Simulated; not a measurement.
**K started in the widest void in diamond Si, 65 atoms, charge +1**

Aim: the barrier for an atom's jump, from a relaxed start and a climbing-image band; single points by other levels frame it (PBEsol and HSE06).

All numbers are computed with an electronic-structure code (PAW, plane waves).

**1. The system as built**

65 atoms (64 Si, 1 K); a = 10.866 Å, b = 10.866 Å, c = 10.866 Å, α = 90.00°, β = 90.00°, γ = 90.00°. All atoms were shaken off their sites by about 0.02 Å along each axis. Defect site 1: (0.375, 0.375, 0.375).

Plan of the steps: (2) PBEsol relaxation at the single k point (¼, ¼, ¼), on 1 × NVIDIA H100 80GB HBM3 with 4 threads of AMD EPYC 7R13; (3) HSE06 single point at the single k point (¼, ¼, ¼), on 1 × NVIDIA H100 80GB HBM3 with 4 threads of AMD EPYC 7R13; (4) PBEsol band at the single k point (¼, ¼, ¼), on 1 × NVIDIA H100 80GB HBM3 with 4 threads of AMD EPYC 7R13; (5) HSE06 single point at the single k point (¼, ¼, ¼), on 1 × NVIDIA H100 80GB HBM3 with 4 threads of AMD EPYC 7R13.

**2. Relaxation of the positions (PBEsol)**

File in.yaml:

```yaml
crystal:
  lattice:
    - [10.865579, 0.000000, 0.000000]
    - [0.000000, 10.865579, 0.000000]
    - [0.000000, 0.000000, 10.865579]
  atoms:
    - { symbol: Si, position: [0.002002, 0.997595, 0.999760] }
    - { symbol: Si, position: [0.997078, 0.999822, 0.498752] }
    - { symbol: Si, position: [0.999853, 0.501398, 0.999147] }
    - { symbol: Si, position: [0.001014, 0.502930, 0.501631] }
    - { symbol: Si, position: [0.499609, 0.997703, 0.999894] }
    - { symbol: Si, position: [0.498388, 0.001166, 0.497917] }
    - { symbol: Si, position: [0.501237, 0.499575, 0.999233] }
    - { symbol: Si, position: [0.499550, 0.501496, 0.500606] }
    - { symbol: Si, position: [0.128046, 0.121943, 0.126349] }
    - { symbol: Si, position: [0.120427, 0.124671, 0.624479] }
    - { symbol: Si, position: [0.124079, 0.627058, 0.126489] }
    - { symbol: Si, position: [0.124602, 0.621997, 0.623569] }
    - { symbol: Si, position: [0.623906, 0.122702, 0.123406] }
    - { symbol: Si, position: [0.620816, 0.123959, 0.624501] }
    - { symbol: Si, position: [0.625381, 0.626542, 0.122561] }
    - { symbol: Si, position: [0.625589, 0.623113, 0.624821] }
    - { symbol: Si, position: [0.250254, 0.250185, 0.003504] }
    - { symbol: Si, position: [0.248271, 0.248699, 0.503924] }
    - { symbol: Si, position: [0.248723, 0.750467, 0.996988] }
    - { symbol: Si, position: [0.246385, 0.751588, 0.499771] }
    - { symbol: Si, position: [0.752197, 0.251664, 0.000735] }
    - { symbol: Si, position: [0.752332, 0.249687, 0.496405] }
    - { symbol: Si, position: [0.752292, 0.750312, 0.001725] }
    - { symbol: Si, position: [0.753577, 0.749670, 0.502416] }
    - { symbol: Si, position: [0.375942, 0.374967, 0.128085] }
    - { symbol: Si, position: [0.374471, 0.375978, 0.624319] }
    - { symbol: Si, position: [0.372725, 0.876728, 0.126041] }
    - { symbol: Si, position: [0.375043, 0.875541, 0.626485] }
    - { symbol: Si, position: [0.872611, 0.375240, 0.121246] }
    - { symbol: Si, position: [0.876003, 0.374957, 0.626512] }
    - { symbol: Si, position: [0.874316, 0.873226, 0.124924] }
    - { symbol: Si, position: [0.876266, 0.871273, 0.623428] }
    - { symbol: Si, position: [0.248704, 0.002378, 0.248877] }
    - { symbol: Si, position: [0.251636, 0.000132, 0.753609] }
    - { symbol: Si, position: [0.252978, 0.501000, 0.253009] }
    - { symbol: Si, position: [0.249224, 0.499985, 0.748684] }
    - { symbol: Si, position: [0.748173, 0.001998, 0.251862] }
    - { symbol: Si, position: [0.750345, 0.998139, 0.747796] }
    - { symbol: Si, position: [0.749773, 0.501594, 0.249680] }
    - { symbol: Si, position: [0.748080, 0.498041, 0.752928] }
    - { symbol: Si, position: [0.374206, 0.128592, 0.375336] }
    - { symbol: Si, position: [0.373338, 0.126275, 0.876159] }
    - { symbol: Si, position: [0.373142, 0.627625, 0.377128] }
    - { symbol: Si, position: [0.379074, 0.623862, 0.873102] }
    - { symbol: Si, position: [0.876930, 0.127472, 0.374012] }
    - { symbol: Si, position: [0.874293, 0.123268, 0.875114] }
    - { symbol: Si, position: [0.877310, 0.622419, 0.371287] }
    - { symbol: Si, position: [0.879226, 0.624770, 0.875077] }
    - { symbol: Si, position: [0.002698, 0.250733, 0.248496] }
    - { symbol: Si, position: [0.998009, 0.245664, 0.750010] }
    - { symbol: Si, position: [0.999210, 0.747962, 0.248044] }
    - { symbol: Si, position: [0.000363, 0.750775, 0.750500] }
    - { symbol: Si, position: [0.501019, 0.251233, 0.247855] }
    - { symbol: Si, position: [0.501352, 0.254233, 0.747589] }
    - { symbol: Si, position: [0.498521, 0.749879, 0.248423] }
    - { symbol: Si, position: [0.500021, 0.748714, 0.747765] }
    - { symbol: Si, position: [0.123372, 0.373804, 0.372934] }
    - { symbol: Si, position: [0.128206, 0.375574, 0.874451] }
    - { symbol: Si, position: [0.124514, 0.873416, 0.379099] }
    - { symbol: Si, position: [0.125329, 0.873505, 0.874129] }
    - { symbol: Si, position: [0.625482, 0.373385, 0.374965] }
    - { symbol: Si, position: [0.625225, 0.374681, 0.874257] }
    - { symbol: Si, position: [0.625915, 0.877427, 0.376017] }
    - { symbol: Si, position: [0.625725, 0.874140, 0.876391] }
    - { symbol: K, position: [0.377336, 0.374014, 0.375630] }
  symmetry: { detect: false }
kpoints:
  mp_grid: { grid: [1, 1, 1], shift: [0.25, 0.25, 0.25] }
hamiltonian:
  xc: pbesol
total_charge: 1
scf:
  occupations: { method: fermi_dirac, width: 0.01 }
relax:
  f_tol: 0.03
  max_steps: 80
  escape_saddle: false
  adjacent_minimum: "off"
output:
  forces: true
  eigenvalues: true
  populations: true
  charged_corrections: { epsilon: 11.7 }
```

On the command line:

```bash
$ dft run in.yaml --threads 4 --pin off --max-ram 38950MiB --runs-dir r --events-out ev --progress --plain --backend cuda --devices 0, --max-vram 37GiB
```

The log of the run:

```text
Pseudopotentials: kind: paw
Functional definition: PBEsol
  exchange = pbesol_x
  correlation = pbesol_c
Crystal: 65 atoms, lattice volume = 1282.799 Å³
Basis set: ecut = 420 eV, 25173 PW (Γ), exchange–correlation on 150×150×150 points (8 copies of the dense FFT grid, shifted against one another)
Bands: 197, of which v1, the nominal top of the filled ones, is band 132 counted from 1 (131 counted from 0)
Symmetry: 1 space group operations
k-points: 1
Non-local potential: Si, projectors of the file, l = 0: 2, l = 1: 2, l = 2: 2
Non-local potential: K, projectors of the file, l = 0: 3, l = 1: 2, l = 2: 2
PAW form: soft (Blöchl's): semilocal exchange-correlation on the pseudo side does not see the compensation charge
PAW frozen core: Si, regenerated for the run's functional, and the local potential with it (the file was generated under x = pbe(κ = 0.804, μ = 0.2195149727645171), c = pbe(β = 0.06672455060314922))
PAW frozen core: K, regenerated for the run's functional, and the local potential with it (the file was generated under x = pbe(κ = 0.804, μ = 0.2195149727645171), c = pbe(β = 0.06672455060314922))
PAW one-centre angular grid: Si, 110 points (default); XC on 64 Gauss nodes
PAW one-centre angular grid: K, 110 points (default); XC on 64 Gauss nodes
Initial density: superposition of atomic densities (neutral atoms scaled as one to the charged cell's electrons: chi_scale 0, normalization atom), corrected by the library's trained network
Initial wavefunctions: pseudopotential atomic-orbital guess
Functional: x = pbesol(κ = 0.804, μ = 0.12345679012345678), c = pbesol(β = 0.046)
SCF iter   1: F=—  HF=-41292.236959 eV  |F-HF|=—  |Δ(HF+E_count)|=         —  Δρ=3.86e-3  dr2=3.66e-1  ethr=1.77e-3  ⟨swp⟩=6.0  Hψ=904  notcnv=0  defer=46
preconditioner: auto → Resta (q_TF=auto, 2.096 Å⁻¹)  ε∞=5.4  [insulator: Δε(μ)=0.964 eV  Ē_g=8.008 eV  σ=0.010 eV  W_gap=1.00  n_scr=202 (ndim 8)  ℏωp=16.8 eV  f_vac=0.000  D(μ)=0.00/eV (n_scr^D=0)  ε∞_Penn≈5.4]
SCF iter   2: F=—  HF=-41292.177772 eV  |F-HF|=—  |Δ(HF+E_count)|=   5.92e-2  Δρ=2.05e-3  dr2=6.52e-2  ethr=1.39e-4  ⟨swp⟩=2.0  Hψ=235  notcnv=0  defer=59
SCF iter   3: F=—  HF=-41292.165722 eV  |F-HF|=—  |Δ(HF+E_count)|=   1.21e-2  Δρ=4.82e-4  dr2=3.49e-3  ethr=2.47e-5  ⟨swp⟩=2.0  Hψ=240  notcnv=0  defer=59
SCF iter   4: F=—  HF=-41292.166040 eV  |F-HF|=—  |Δ(HF+E_count)|=   3.18e-4  Δρ=1.14e-4  dr2=3.56e-4  ethr=1.32e-6  ⟨swp⟩=2.0  Hψ=253  notcnv=0  defer=59
SCF iter   5: F=—  HF=-41292.166102 eV  |F-HF|=—  |Δ(HF+E_count)|=   6.23e-5  Δρ=3.57e-5  dr2=2.67e-5  ethr=1.35e-7  ⟨swp⟩=2.0  Hψ=207  notcnv=0  defer=59
SCF iter   6: F=-41292.166116 eV  HF=-41292.166116 eV  |F-HF|=7.01e-7  |Δ(HF+E_count)|=   1.41e-5  Δρ=1.03e-5  dr2=2.87e-6  ethr=8.52e-9  ⟨swp⟩=18.0  Hψ=1268  notcnv=0
SCF 1 converged in 6 iterations: F = -41292.166116 eV  dr2 = 2.87e-6
relax step   1: F+E_penalty+E_count = -41292.16611573 eV  Δ(F+E_penalty+E_count) = +0.000e0 eV  max|allowed force component| = 2.318e0 eV/Å  Δτ_max = 0.0000 Å  (6 SCF iters, dr2 threshold 2.25e-5 eV, accepted)
Initial density: handed on by an earlier stage of this run
Initial wavefunctions: those handed on with the density
iter 1 solved again at ethr=2.45e-4 eV; its pass at ethr=3.10e-3 eV (dr2=6.47e-1 eV) is discarded
SCF iter   1: F=—  HF=-41294.269991 eV  |F-HF|=—  |Δ(HF+E_count)|=         —  Δρ=5.93e-3  dr2=6.47e-1  ethr=2.45e-4  ⟨swp⟩=2.0  Hψ=700  notcnv=0  defer=59
preconditioner: auto → Resta (q_TF=auto, 2.096 Å⁻¹)  ε∞=5.4  [insulator: Δε(μ)=1.026 eV  Ē_g=7.996 eV  σ=0.010 eV  W_gap=1.00  n_scr=202 (ndim 8)  ℏωp=16.8 eV  f_vac=0.000  D(μ)=0.00/eV (n_scr^D=0)  ε∞_Penn≈5.4]
SCF iter   2: F=—  HF=-41294.157478 eV  |F-HF|=—  |Δ(HF+E_count)|=   1.13e-1  Δρ=2.89e-3  dr2=8.79e-2  ethr=2.45e-4  ⟨swp⟩=2.0  Hψ=199  notcnv=0  defer=59
SCF iter   3: F=—  HF=-41294.141069 eV  |F-HF|=—  |Δ(HF+E_count)|=   1.64e-2  Δρ=7.67e-4  dr2=5.48e-3  ethr=3.33e-5  ⟨swp⟩=3.0  Hψ=335  notcnv=0  defer=59
SCF iter   4: F=—  HF=-41294.140519 eV  |F-HF|=—  |Δ(HF+E_count)|=   5.50e-4  Δρ=8.87e-5  dr2=3.54e-4  ethr=2.08e-6  ⟨swp⟩=2.0  Hψ=176  notcnv=0  defer=59
SCF iter   5: F=-41294.140496 eV  HF=-41294.140498 eV  |F-HF|=1.94e-6  |Δ(HF+E_count)|=   2.08e-5  Δρ=3.11e-5  dr2=2.20e-5  ethr=3.79e-8  ⟨swp⟩=13.0  Hψ=1223  notcnv=0
SCF 2 converged in 5 iterations: F = -41294.140496 eV  dr2 = 2.20e-5
relax step   2: F+E_penalty+E_count = -41294.14049649 eV  Δ(F+E_penalty+E_count) = -1.974e0 eV  max|allowed force component| = 7.558e-1 eV/Å  Δτ_max = 0.1768 Å  (5 SCF iters, dr2 threshold 1.00e-4 eV, accepted)
SCF iter   1: F=—  HF=-41294.354902 eV  |F-HF|=—  |Δ(HF+E_count)|=         —  Δρ=2.13e-3  dr2=9.45e-2  ethr=3.05e-4  ⟨swp⟩=3.0  Hψ=379  notcnv=0  defer=59
preconditioner: auto → Resta (q_TF=auto, 2.096 Å⁻¹)  ε∞=5.4  [insulator: Δε(μ)=1.018 eV  Ē_g=7.994 eV  σ=0.010 eV  W_gap=1.00  n_scr=202 (ndim 8)  ℏωp=16.8 eV  f_vac=0.000  D(μ)=0.00/eV (n_scr^D=0)  ε∞_Penn≈5.4]
SCF iter   2: F=—  HF=-41294.337197 eV  |F-HF|=—  |Δ(HF+E_count)|=   1.77e-2  Δρ=1.02e-3  dr2=1.28e-2  ethr=3.58e-5  ⟨swp⟩=2.0  Hψ=231  notcnv=0  defer=59
SCF iter   3: F=—  HF=-41294.333555 eV  |F-HF|=—  |Δ(HF+E_count)|=   3.64e-3  Δρ=2.27e-4  dr2=5.03e-4  ethr=4.86e-6  ⟨swp⟩=2.0  Hψ=217  notcnv=0  defer=59
SCF iter   4: F=-41294.333524 eV  HF=-41294.333530 eV  |F-HF|=6.60e-6  |Δ(HF+E_count)|=   2.41e-5  Δρ=2.87e-5  dr2=1.71e-5  ethr=1.35e-8  ⟨swp⟩=12.0  Hψ=1265  notcnv=0
SCF 3 converged in 4 iterations: F = -41294.333524 eV  dr2 = 1.71e-5
relax step   3: F+E_penalty+E_count = -41294.33352382 eV  Δ(F+E_penalty+E_count) = -1.930e-1 eV  max|allowed force component| = 6.802e-2 eV/Å  Δτ_max = 0.0649 Å  (4 SCF iters, dr2 threshold 3.57e-5 eV, accepted)
SCF iter   1: F=—  HF=-41294.339486 eV  |F-HF|=—  |Δ(HF+E_count)|=         —  Δρ=4.58e-4  dr2=2.75e-3  ethr=2.06e-5  ⟨swp⟩=3.0  Hψ=378  notcnv=0  defer=59
preconditioner: auto → Resta (q_TF=auto, 2.096 Å⁻¹)  ε∞=5.4  [insulator: Δε(μ)=1.017 eV  Ē_g=7.989 eV  σ=0.010 eV  W_gap=1.00  n_scr=202 (ndim 8)  ℏωp=16.8 eV  f_vac=0.000  D(μ)=0.00/eV (n_scr^D=0)  ε∞_Penn≈5.4]
SCF iter   2: F=—  HF=-41294.339071 eV  |F-HF|=—  |Δ(HF+E_count)|=   4.15e-4  Δρ=2.40e-4  dr2=5.61e-4  ethr=1.04e-6  ⟨swp⟩=1.0  Hψ=227  notcnv=0  defer=59
SCF iter   3: F=—  HF=-41294.337548 eV  |F-HF|=—  |Δ(HF+E_count)|=   1.52e-3  Δρ=4.61e-5  dr2=2.52e-5  ethr=2.12e-7  ⟨swp⟩=2.0  Hψ=260  notcnv=0  defer=59
SCF iter   4: F=—  HF=-41294.337652 eV  |F-HF|=—  |Δ(HF+E_count)|=   1.04e-4  Δρ=6.62e-6  dr2=1.44e-6  ethr=9.53e-9  ⟨swp⟩=2.0  Hψ=195  notcnv=0  defer=59
SCF iter   5: F=—  HF=-41294.337652 eV  |F-HF|=—  |Δ(HF+E_count)|=   6.95e-8  Δρ=2.31e-6  dr2=1.07e-7  ethr=5.44e-10  ⟨swp⟩=2.0  Hψ=212  notcnv=0  defer=59
SCF iter   6: F=-41294.337652 eV  HF=-41294.337652 eV  |F-HF|=4.22e-10  |Δ(HF+E_count)|=   3.31e-8  Δρ=5.28e-7  dr2=6.75e-9  ethr=3.79e-11  ⟨swp⟩=11.0  Hψ=925  notcnv=0
SCF 4 converged in 6 iterations: F = -41294.337652 eV  dr2 = 6.75e-9
relax step   4: F+E_penalty+E_count = -41294.33765213 eV  Δ(F+E_penalty+E_count) = -4.128e-3 eV  max|allowed force component| = 1.967e-2 eV/Å  Δτ_max = 0.0152 Å  (6 SCF iters, accepted)
SCF converged after 6 iterations
Free energy (F): -41294.337652 eV
Harris-Foulkes:  -41294.337652 eV  (|F-HF|=4.22e-10)
Internal energy: -41294.337652 eV  (E = F + TS)
E sigma→0 (E₀):  -41294.337652 eV
Fermi energy:    6.563914 eV
--- Per-component energies (eV) ---
  E_band       = 238.079368
  E_kinetic    = 2840.199245
  E_local      = -2535.036201  (includes V_loc(G=0)·N_el)
  E_nonlocal   = 1683.179140
  E_hartree    = 798.674293
  E_xc         = -3631.570213
  E_vxc        = -3159.226178  (∫ρ·V_xc dr)
  E_paw        = -32695.059704  (= ΣΔE_a)
  E_vpaw       = -188.385528  (= ΣTr[D̂ρ^β])
  E_aug_tail   = 0.000377  (compensation charges beyond the density's cutoff)
  E_ewald      = -7756.852357
  E_core_change = 2.127767  (= ΣΔE_core)
  E_smearing   = -0.000000  (= −TS)
  E_closure    = 0.000000  (closes the sum)
  E_deformation_potential = 12.865117  (in the stress; not in F)
  Σ components = -41294.337652   (vs F -41294.337652, Δ=0.00e0)
--- Forces (eV/Å), atoms counted from 1 ---
  atom   1  Si     0.00222199     0.00382444     0.00078480
  atom   2  Si     0.00489609     0.00141373     0.00022321
  atom   3  Si     0.00376965    -0.00014367     0.00388732
  atom   4  Si     0.00135718     0.00067376    -0.00127393
  atom   5  Si    -0.00030120     0.00232889     0.00304178
  atom   6  Si     0.00080265    -0.00011389    -0.00103154
  atom   7  Si    -0.00064011     0.00091022     0.00155641
  atom   8  Si    -0.01967229    -0.01831621    -0.01787758
  atom   9  Si    -0.00214084     0.00136395     0.00216187
  atom  10  Si     0.00197734     0.00016427    -0.00201687
  atom  11  Si     0.00386809     0.00101989    -0.00080783
  atom  12  Si     0.00106143     0.00009344    -0.00068490
  atom  13  Si    -0.00159913     0.00032056    -0.00164941
  atom  14  Si    -0.00017115    -0.00236762    -0.00122776
  atom  15  Si     0.00038077     0.00097589     0.00075481
  atom  16  Si     0.00300416     0.00274275    -0.00085384
  atom  17  Si     0.00015555     0.00184418    -0.00197026
  atom  18  Si     0.00278992     0.00827215    -0.00366961
  atom  19  Si    -0.00032105    -0.00307813     0.00429423
  atom  20  Si    -0.00307293    -0.00154724    -0.00319720
  atom  21  Si    -0.00195275     0.00252891     0.00600970
  atom  22  Si    -0.00049544     0.00118252     0.00030238
  atom  23  Si    -0.00287522    -0.00259172     0.00309377
  atom  24  Si    -0.00445387    -0.00029523    -0.00213280
  atom  25  Si     0.00063948    -0.00172106    -0.01639471
  atom  26  Si     0.00197279     0.00332728     0.00581396
  atom  27  Si     0.00084668    -0.00137823     0.00600423
  atom  28  Si    -0.00020669    -0.00067099    -0.00442004
  atom  29  Si    -0.00058860    -0.00313272     0.00205736
  atom  30  Si    -0.00085395    -0.00158749    -0.00792769
  atom  31  Si     0.00136470    -0.00043178     0.00789009
  atom  32  Si    -0.00126286    -0.00073286    -0.00851108
  atom  33  Si     0.00445330    -0.00001309     0.00072514
  atom  34  Si     0.00267444     0.00613247    -0.00506489
  atom  35  Si     0.00916808    -0.00472265     0.01053475
  atom  36  Si     0.00301185    -0.00300027    -0.00220749
  atom  37  Si    -0.00091258     0.00397123     0.00054029
  atom  38  Si    -0.00206419     0.00276068    -0.00251948
  atom  39  Si    -0.00259443    -0.00098269     0.00280260
  atom  40  Si    -0.00350285     0.00115046    -0.00299706
  atom  41  Si    -0.00245115    -0.01929879     0.00121120
  atom  42  Si    -0.00140368     0.00336634     0.00125774
  atom  43  Si     0.00193637     0.01004020     0.00225754
  atom  44  Si    -0.00412263    -0.00448799     0.00196467
  atom  45  Si    -0.00118558     0.00420518    -0.00078982
  atom  46  Si    -0.00243124     0.00826870     0.00089863
  atom  47  Si    -0.00230574    -0.00670169     0.00130509
  atom  48  Si     0.00116785    -0.00709103     0.00005781
  atom  49  Si     0.00084641     0.00004987     0.00234446
  atom  50  Si     0.00644061     0.00031843    -0.00080178
  atom  51  Si     0.00358878    -0.00335248     0.00123236
  atom  52  Si     0.00290523    -0.00169776    -0.00291286
  atom  53  Si    -0.00558598     0.01022847     0.00850221
  atom  54  Si    -0.00218386     0.00107379     0.00023564
  atom  55  Si    -0.00449762    -0.00356323    -0.00027650
  atom  56  Si    -0.00040622    -0.00702262    -0.00426775
  atom  57  Si    -0.00263019     0.00063524    -0.00090565
  atom  58  Si     0.00308359     0.00239436     0.00056015
  atom  59  Si     0.00521482     0.00147582     0.00098353
  atom  60  Si     0.00774475    -0.00225984     0.00017486
  atom  61  Si     0.01741635     0.00269677     0.00218221
  atom  62  Si    -0.00621981    -0.00223530    -0.00286887
  atom  63  Si    -0.00592255    -0.00064605     0.00032119
  atom  64  Si    -0.00537098     0.00258425    -0.00173129
  atom  65  K     -0.00437305     0.01083114     0.01501459
  max |Σ_I F_I| component: 1.41e-5 eV/Å
--- Charged-cell corrections in eV (Makov–Payne, q = +1.000 e, ε = 11.700) ---
  F (periodic)     = -41294.337652  (uncorrected; the corrections below are reported, never added to it)
  E_corr1          = +0.160690  (monopole, q²α_M/2εL)
  F Makov-Payne    = -41294.176962  (F + E_corr1; no measured alignment; for a localised charge, not one spread in a band: unchecked)
--- Band table (eV) ---
  k-point 0: bands = [... 120 lower levels ..., "5.0532", "5.0533", "5.1188", "5.1475", "5.1479", "5.2617", "5.2620", "5.5431", "5.5433", "5.5778", "6.0553", "6.0555", "7.0723", "7.0726", "7.1454", "7.5353", "7.5356", "7.5921", "7.8672", "8.0386", "8.0389", "8.0527", "8.1414", "8.1416", ... 53 higher levels ...]
--- Relaxed structure (4 steps of the walk, 4 accepted, 0 SCFs on fresh bases) ---
  F+E_penalty+E_count = -41294.33765213 eV   max|allowed force component| = 1.967e-2 eV/Å
  atoms:
    - { symbol: Si, position: [-0.0002037285491752134, 0.9995820679674494, 0.9996642236428672] }
    - { symbol: Si, position: [0.9979220743606145, 0.9977857979940848, 0.49876940082271015] }
[... 5 atoms left out ...]
    - { symbol: Si, position: [0.512473127102292, 0.5123380260821204, 0.5122817451102474] }
[... 9 atoms left out ...]
    - { symbol: Si, position: [0.2388373589758449, 0.2385441318082324, 0.5112175697801653] }
[... 6 atoms left out ...]
    - { symbol: Si, position: [0.37458757591130565, 0.37452423827750003, 0.11601266882514466] }
    - { symbol: Si, position: [0.3754636869058288, 0.3753376055483147, 0.6339158595991216] }
[... 8 atoms left out ...]
    - { symbol: Si, position: [0.2386113233502782, 0.5112407126797104, 0.23855933295836237] }
[... 5 atoms left out ...]
    - { symbol: Si, position: [0.37472448773838013, 0.11608977832037896, 0.37437841924791027] }
[... 11 atoms left out ...]
    - { symbol: Si, position: [0.5114639459956845, 0.2385547605865403, 0.23842591006020072] }
[... 7 atoms left out ...]
    - { symbol: Si, position: [0.6340565832269456, 0.3752908132672052, 0.3752524162713515] }
[... 3 atoms left out ...]
    - { symbol: K, position: [0.37532211083916683, 0.3750699974856565, 0.374943939474262] }
--- Löwdin populations: 65 sites ---
  site symbol       q [e]
     0     Si      3.9526
     1     Si      3.9501
     2     Si      3.9501
     3     Si      3.9509
     4     Si      3.9501
     5     Si      3.9509
     6     Si      3.9508
     7     Si      3.9941
     8     Si      3.9505
     9     Si      3.9619
    10     Si      3.9620
    11     Si      3.9536
    12     Si      3.9620
    13     Si      3.9535
    14     Si      3.9536
    15     Si      3.9563
    16     Si      3.9507
    17     Si      4.0004
    18     Si      3.9504
    19     Si      3.9502
    20     Si      3.9504
    21     Si      3.9501
    22     Si      3.9507
    23     Si      3.9483
    24     Si      3.9964
    25     Si      4.0060
    26     Si      3.9511
    27     Si      3.9523
    28     Si      3.9511
    29     Si      3.9523
    30     Si      3.9498
    31     Si      3.9483
    32     Si      3.9507
    33     Si      3.9504
    34     Si      4.0003
    35     Si      3.9501
    36     Si      3.9504
    37     Si      3.9507
    38     Si      3.9502
    39     Si      3.9482
    40     Si      3.9964
    41     Si      3.9511
    42     Si      4.0061
    43     Si      3.9523
    44     Si      3.9510
    45     Si      3.9498
    46     Si      3.9523
    47     Si      3.9483
    48     Si      3.9507
    49     Si      3.9504
    50     Si      3.9504
    51     Si      3.9507
    52     Si      4.0000
    53     Si      3.9502
    54     Si      3.9502
    55     Si      3.9482
    56     Si      3.9962
    57     Si      3.9511
    58     Si      3.9510
    59     Si      3.9498
    60     Si      4.0062
    61     Si      3.9523
    62     Si      3.9523
    63     Si      3.9483
    64      K      8.1401
  spilling = 0.009404 (of n_electrons = 264.000000)
```

It took 9.2 s on 1 × NVIDIA H100 80GB HBM3 with 4 threads of AMD EPYC 7R13, shared host; peak host memory 1.3 GiB.

Recorded steps of the relaxation:

```tsv
accepted step	energy change (eV)	largest force component (eV/Å)	SCF cycles
1	0.000	2.318	6
2	-1.974	0.756	5
3	-2.167	0.068	4
4	-2.172	0.020	6
```

Largest shifts, less the median shift:

```tsv
atom	shift (Å)	dx	dy	dz
Si35	0.243	-0.155	0.107	-0.154
Si8	0.223	0.141	0.113	0.130
Si53	0.208	0.114	-0.142	-0.100
Si16	0.179	0.093	0.113	0.103
Si18	0.174	-0.102	-0.115	0.082
Si13	0.142	0.104	-0.069	-0.069
Si11	0.142	-0.077	0.062	-0.102
Si41	0.141	0.006	-0.140	-0.007
```

Neighbours of the placed atom K65, before and after:

```tsv
atom	before (Å)	after (Å)	own shift (Å)
Si53	2.348	2.567	0.206
Si35	2.346	2.567	0.248
Si18	2.401	2.568	0.170
Si8	2.351	2.583	0.223
Si61	2.696	2.811	0.095
Si43	2.756	2.813	0.076
Si25	2.690	2.813	0.132
Si26	2.702	2.814	0.105
```

Top filled level 6.055 eV, lowest empty level 7.072 eV: 1.02 eV apart at the single k point (¼, ¼, ¼).

(Continued in part 2 of 4.)
